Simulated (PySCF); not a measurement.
# C₄H₇NSi: a tour of settings

Which settings matter for C₄H₇NSi (`C#C/C=N\[SiH2]C`)?

Programs: PySCF 2.14.0, with density-fitted response routines of our own. Each step states its level of theory. These are calculated values for one molecule, in the gas phase or a continuum, unless marked as measured. Atoms count from 0, in the outputs and in this text.

### 1 Starting geometry

13 atoms, charge 0, multiplicity 1; geometry from: GFN2-xTB.

Bonds of the start (Å): C0–C1 1.20, C1–C2 1.42, C2–N3 1.26, N3–Si4 1.72, Si4–C5 1.90, C0–H6 1.05, C2–H7 1.09, Si4–H8 1.47, Si4–H9 1.46, C5–H10 1.09, C5–H11 1.09, C5–H12 1.09.

### 2 NMR shieldings: BP86/pcSseg-0 in dimethylsulfoxide

What the job is given:

```
{"job": {"kind": "nmr", "xc": "BP86", "basis": "pcSseg-0", "solvent": "dimethylsulfoxide", "pop": false}, "charge": 0, "multiplicity": 1}
C      2.841142     1.421984     0.138665
C      2.265892     0.404023    -0.140572
C      1.564559    -0.786175    -0.461304
N      0.387708    -1.075757    -0.130670
Si    -0.855293    -0.293263     0.762950
C     -2.271563    -0.079106    -0.480829
H      3.353360     2.307548     0.377338
H      2.135141    -1.503841    -1.058127
H     -0.550526     1.003389     1.386385
H     -1.175633    -1.291215     1.785895
H     -3.176584     0.232390     0.030793
H     -2.039836     0.670905    -1.231645
H     -2.482755    -1.010395    -0.996607
```

Level: GIAO BP86/pcSseg-0 NMR shielding, non-relativistic, IEF-PCM dimethylsulfoxide.

Run with:

```bash
> OMP_NUM_THREADS=1 python probes_run.py task.json out
```

One launch serves the whole session: the jobs run in the order shown.

The program printed:

```text
coarse grid: 11376 points
cycle   1  E = -499.9469458444  dE =  5.054e-01  |g| = 5.533e-01  |ddm| = 3.918e+00
cycle   2  E = -499.7519147473  dE =  1.950e-01  |g| = 1.035e+00  |ddm| = 1.888e+00
cycle   3  E = -500.0048149089  dE = -2.529e-01  |g| = 2.693e-01  |ddm| = 1.399e+00
cycle   4  E = -500.0227063474  dE = -1.789e-02  |g| = 4.942e-02  |ddm| = 3.206e-01
cycle   5  E = -500.0230789089  dE = -3.726e-04  |g| = 3.212e-02  |ddm| = 7.948e-02
cycle   6  E = -500.0232974972  dE = -2.186e-04  |g| = 1.465e-02  |ddm| = 4.086e-02
cycle   7  E = -500.0233514388  dE = -5.394e-05  |g| = 1.483e-03  |ddm| = 1.387e-02
cycle   8  E = -500.0233522566  dE = -8.177e-07  |g| = 1.659e-04  |ddm| = 2.664e-03
final grid: 105360 points
cycle   9  E = -500.0456206489  dE = -1.738e-05  |g| = 2.904e-03  |ddm| = 2.046e-02
cycle  10  E = -500.0456172257  dE =  3.423e-06  |g| = 4.547e-03  |ddm| = 7.399e-03
cycle  11  E = -500.0456225694  dE = -5.344e-06  |g| = 8.046e-04  |ddm| = 5.025e-03
cycle  12  E = -500.0456227026  dE = -1.332e-07  |g| = 3.047e-04  |ddm| = 1.069e-03
cycle  13  E = -500.0456227182  dE = -1.557e-08  |g| = 5.545e-05  |ddm| = 3.604e-04
cycle  14  E = -500.0456227251  dE = -6.975e-09  |g| = 1.974e-05  |ddm| = 9.119e-05
cycle  15  E = -500.0456227252  dE = -6.492e-11  |g| = 1.241e-05  |ddm| = 2.877e-05
converged SCF energy = -500.0456227252

GIAO shielding tensors (ppm)
atom      isotropic    diamagn.    paramagn.     s11        s22        s33       span
  0 C       96.811     270.623    -173.811     42.806     51.331    196.297    153.490
  1 C      109.013     282.284    -173.271     19.230     21.998    285.813    266.583
  2 C       30.566     247.627    -217.061    -51.969     12.065    131.602    183.571
  3 N     -156.648     342.946    -499.594   -600.583   -178.013    308.652    909.235
  4 Si     388.474     881.838    -493.364    338.158    374.944    452.319    114.161
  5 C      195.734     257.709     -61.975    186.998    197.432    202.772     15.774
  6 H       29.592      30.422      -0.831     26.290     26.612     35.874      9.584
  7 H       23.984      25.130      -1.147     20.610     23.878     27.463      6.854
  8 H       27.293      31.466      -4.173     23.673     25.956     32.250      8.577
  9 H       27.577      30.512      -2.936     23.899     25.900     32.931      9.032
 10 H       32.932      31.132       1.800     28.605     29.520     40.671     12.066
 11 H       32.678      32.060       0.618     28.450     30.511     39.072     10.622
 12 H       32.531      31.376       1.155     28.335     29.777     39.482     11.148
```


No reference compound was run at this level, so shieldings alone are listed. Atoms listed in one row are averaged.

| atoms | environment | σ (ppm) |
| --- | --- | --- |
| C2 | C=N carbon | 30.6 |
| C0 | terminal alkyne carbon | 96.8 |
| C1 | alkyne carbon | 109.0 |
| C5 | methyl carbon bonded to Si | 195.7 |
| H7 | hydrogen on a C=N carbon | 23.98 |
| H8, H9 | hydrogen on a silicon bonded to C, N | 27.43 |
| H6 | hydrogen on a terminal alkyne carbon | 29.59 |
| H10, H11, H12 | hydrogen on a methyl carbon bonded to Si | 32.71 |
| N3 | imine nitrogen | -156.6 |
| Si4 | silicon bonded to C, N, 2 H | 388.5 |

### 3 J couplings: B97-2/def2-TZVP in dimethylsulfoxide

The job, as its differences from that of step 2:

```diff
@@ -1,2 +1,2 @@
-{"job": {"kind": "nmr", "xc": "BP86", "basis": "pcSseg-0", "solvent": "dimethylsulfoxide", "pop": false}, "charge": 0, "multiplicity": 1}
+{"job": {"kind": "j", "xc": "B97-2", "basis": "def2-TZVP", "solvent": "dimethylsulfoxide"}, "charge": 0, "multiplicity": 1}
 C      2.841142     1.421984     0.138665
```

Level: B97-2/def2-TZVP indirect spin-spin coupling, non-relativistic, IEF-PCM dimethylsulfoxide.

The program printed:

```text
coarse grid: 11376 points
cycle   1  E = -500.7846439570  dE =  6.096e-01  |g| = 5.486e-01  |ddm| = 3.047e+00
cycle   2  E = -500.7121534992  dE =  7.249e-02  |g| = 7.888e-01  |ddm| = 1.613e+00
cycle   3  E = -500.8489706574  dE = -1.368e-01  |g| = 1.635e-01  |ddm| = 1.098e+00
cycle   4  E = -500.8549280001  dE = -5.957e-03  |g| = 3.949e-02  |ddm| = 1.534e-01
cycle   5  E = -500.8552858642  dE = -3.579e-04  |g| = 1.018e-02  |ddm| = 4.727e-02
cycle   6  E = -500.8553111487  dE = -2.528e-05  |g| = 1.663e-03  |ddm| = 1.208e-02
cycle   7  E = -500.8553119123  dE = -7.636e-07  |g| = 3.434e-04  |ddm| = 2.970e-03
final grid: 105360 points
cycle   8  E = -500.8388671870  dE = -5.516e-05  |g| = 2.150e-03  |ddm| = 1.472e-01
cycle   9  E = -500.8388664458  dE =  7.411e-07  |g| = 2.674e-03  |ddm| = 5.623e-03
cycle  10  E = -500.8388680422  dE = -1.596e-06  |g| = 8.057e-04  |ddm| = 3.312e-03
cycle  11  E = -500.8388681843  dE = -1.421e-07  |g| = 2.821e-04  |ddm| = 8.127e-04
cycle  12  E = -500.8388682044  dE = -2.011e-08  |g| = 4.897e-05  |ddm| = 2.282e-04
cycle  13  E = -500.8388682048  dE = -3.940e-10  |g| = 3.004e-05  |ddm| = 5.165e-05
converged SCF energy = -500.8388682048

Indirect spin-spin couplings (Hz)
  i      j    bonds     total        FC       PSO       DSO        SD
  0 C    1 C    1    180.841   174.368     6.390     0.083         -
  0 C    2 C    2     13.263    13.184     0.213    -0.134         -
  0 C    3 N    3     -2.711    -1.209    -0.304     0.036    -1.233
  0 C    4 Si   4      0.647     0.613    -0.026     0.020     0.040
  0 C    5 C    5      0.486     0.532    -0.011    -0.034         -
  0 C    6 H    1    240.821   242.275    -1.877     0.423         -
  0 C    7 H    3      5.750     5.121     1.101    -0.472         -
  0 C    8 H    5      1.236     1.326    -0.194     0.104         -
  0 C    9 H    5      0.891     0.944     0.169    -0.222         -
  1 C    2 C    1     90.183    92.245    -2.314     0.251         -
  1 C    3 N    2      4.290     4.121    -0.021     0.013     0.177
  1 C    4 Si   3     -9.029    -9.060     0.042    -0.009    -0.003
  1 C    5 C    4     -0.992    -0.986     0.019    -0.025         -
  1 C    6 H    2     45.245    40.959     5.489    -1.202         -
  1 C    7 H    2     17.746    18.084    -0.142    -0.197         -
  1 C    8 H    4      0.908     0.816    -0.112     0.204         -
  1 C    9 H    4     -1.921    -1.852     0.134    -0.203         -
  1 C   10 H    5     -0.421    -0.367     0.137    -0.191         -
  2 C    3 N    1    -11.127   -16.545     7.066    -0.079    -1.569
  2 C    4 Si   2      3.547     3.577    -0.018     0.059    -0.071
  2 C    5 C    3      2.889     2.889     0.055    -0.055         -
  2 C    6 H    3      4.151     4.348     0.272    -0.469         -
  2 C    7 H    1    170.339   169.612    -0.220     0.948         -
  2 C    8 H    3      1.709     1.902    -0.048    -0.145         -
  2 C    9 H    3      5.850     5.952     0.271    -0.374         -
  2 C   10 H    4      0.800     0.877     0.272    -0.349         -
  2 C   11 H    4     -0.279    -0.273     0.074    -0.080         -
  2 C   12 H    4     -0.157    -0.142     0.171    -0.187         -
  3 N    4 Si   1      1.956     3.974    -2.336     0.044     0.274
  3 N    5 C    2     -3.619    -3.734     0.061    -0.003     0.057
  3 N    6 H    4      1.086     0.938     0.005     0.133     0.010
  3 N    7 H    2     -8.866    -9.878     1.140     0.182    -0.309
  3 N    8 H    2      0.120    -0.002     0.013     0.149    -0.040
  3 N    9 H    2     -6.297    -6.528     0.198     0.023     0.010
  3 N   10 H    3     -3.790    -3.868    -0.057     0.156    -0.022
  3 N   11 H    3      0.286     0.267    -0.033    -0.003     0.055
  3 N   12 H    3     -0.650    -0.683     0.087    -0.058     0.005
  4 Si   5 C    1    -56.885   -57.368     1.890    -0.074    -1.333
  4 Si   6 H    5     -0.531    -0.565    -0.086     0.118     0.003
  4 Si   7 H    3    -15.968   -15.878    -0.357     0.362    -0.094
  4 Si   8 H    1   -159.103  -159.450     1.034    -0.291    -0.396
  4 Si   9 H    1   -170.936  -171.114     0.829    -0.286    -0.364
  4 Si  10 H    2      3.882     3.759     0.186     0.119    -0.181
  4 Si  11 H    2      5.760     5.564     0.206     0.125    -0.135
  4 Si  12 H    2      6.590     6.400     0.186     0.124    -0.121
  5 C    6 H    6     -0.418    -0.364     0.091    -0.144         -
  5 C    7 H    4     -0.981    -0.929     0.175    -0.227         -
  5 C    8 H    2      8.697     8.901     0.025    -0.229         -
  5 C    9 H    2      2.872     3.067     0.078    -0.272         -
  5 C   10 H    1    110.776   108.327     1.836     0.613         -
  5 C   11 H    1    115.223   112.828     1.766     0.629         -
  5 C   12 H    1    115.218   112.843     1.744     0.631         -
  6 H    7 H    4     -1.789    -1.545     1.373    -1.617         -
  6 H    9 H    6     -0.894    -0.635     0.574    -0.832         -
  6 H   10 H    7     -0.286    -0.127     0.444    -0.603         -
  6 H   12 H    7     -0.169     0.015     0.552    -0.737         -
  7 H    8 H    4      0.653     1.091     1.150    -1.588         -
  7 H    9 H    4     -1.951    -1.630     0.962    -1.282         -
  7 H   10 H    5     -0.391    -0.095     0.929    -1.226         -
  8 H    9 H    2     11.143    12.129     1.021    -2.008         -
  8 H   10 H    3     -0.449    -0.274     0.335    -0.510         -
  8 H   11 H    3      0.665     0.801     0.228    -0.365         -
  8 H   12 H    3      5.843     6.725     1.481    -2.363         -
  9 H   10 H    3      0.657     0.841     0.348    -0.533         -
  9 H   11 H    3      7.291     8.193     1.508    -2.411         -
  9 H   12 H    3      0.535     0.738     0.360    -0.564         -
 10 H   11 H    2    -12.607   -12.633     2.622    -2.596         -
 10 H   12 H    2    -12.258   -12.275     2.624    -2.607         -
 11 H   12 H    2    -12.264   -12.296     2.563    -2.530         -
```


This basis has no tight s functions, so the Fermi-contact terms are rough.

Beyond four bonds or across contacts, the largest of 1 Hz or more: C0–H8 1.2 Hz.

Couplings of 1 Hz or more over one to four bonds, nine at most for each number, with means over like pairs (isotopes 13C, 1H, 15N, 29Si):

| pair | bonds | J (Hz) | Fermi contact (Hz) | dihedral (°) |
| --- | --- | --- | --- | --- |
| C0–H6 | 1 | 240.8 | 242.3 | – |
| C0–C1 | 1 | 180.8 | 174.4 | – |
| C2–H7 | 1 | 170.3 | 169.6 | – |
| Si4–H8 | 1 | -165.0 | -165.3 | – |
| C5–H10 | 1 | 113.7 | 111.3 | – |
| C1–C2 | 1 | 90.2 | 92.2 | – |
| Si4–C5 | 1 | -56.9 | -57.4 | – |
| C2–N3 | 1 | -11.1 | -16.5 | – |
| N3–Si4 | 1 | 2.0 | 4.0 | – |
| C1–H6 | 2 | 45.2 | 41.0 | – |
| C1–H7 | 2 | 17.7 | 18.1 | – |
| C0–C2 | 2 | 13.3 | 13.2 | – |
| H10–H11 | 2 | -12.4 | -12.4 | – |
| H8–H9 | 2 | 11.1 | 12.1 | – |
| N3–H7 | 2 | -8.9 | -9.9 | – |
| C5–H8 | 2 | 5.8 | 6.0 | – |
| Si4–H10 | 2 | 5.4 | 5.2 | – |
| C1–N3 | 2 | 4.3 | 4.1 | – |
| Si4–H7 | 3 | -16.0 | -15.9 | -180 |
| C1–Si4 | 3 | -9.0 | -9.1 | 0 |
| C0–H7 | 3 | 5.8 | 5.1 | – |
| C2–H6 | 3 | 4.2 | 4.3 | – |
| C2–H8 | 3 | 3.8 | 3.9 | – |
| C2–C5 | 3 | 2.9 | 2.9 | 118 |
| C0–N3 | 3 | -2.7 | -1.2 | – |
| H8–H10 | 3 | 2.4 | 2.8 | – |
| N3–H10 | 3 | -1.4 | -1.4 | – |
| H6–H7 | 4 | -1.8 | -1.5 | – |
| N3–H6 | 4 | 1.1 | 0.9 | – |

Means hide unlike values in this fixed geometry: C5–H8 from 2.9 to 8.7 Hz; C2–H8 from 1.7 to 5.8 Hz; H8–H10 from -0.4 to 7.3 Hz. They hold only if the pairs exchange fast.

The spin-dipole term was solved for some atoms only; pairs without it lack that part.

Quadrupole couplings from the field gradients of the same density:

| atom | isotope | eQq/h (MHz) | η |
| --- | --- | --- | --- |
| N3 | 14N | -4.590 | 0.76 |

[end of part 1 of 2]

Timing: 5 timed runs behind this (inputs of 13 atoms) took 3.7 to 26 s of wall time each (median 15 s), on one thread of AMD EPYC 9R14. For example: BP86/pcSseg-0 NMR shielding, 3.7 s; B97-2/def2-TZVP indirect spin-spin coupling, 26 s. The times give a sense of scale, and aren't a controlled comparison. The hosts were shared, so the times are rough.
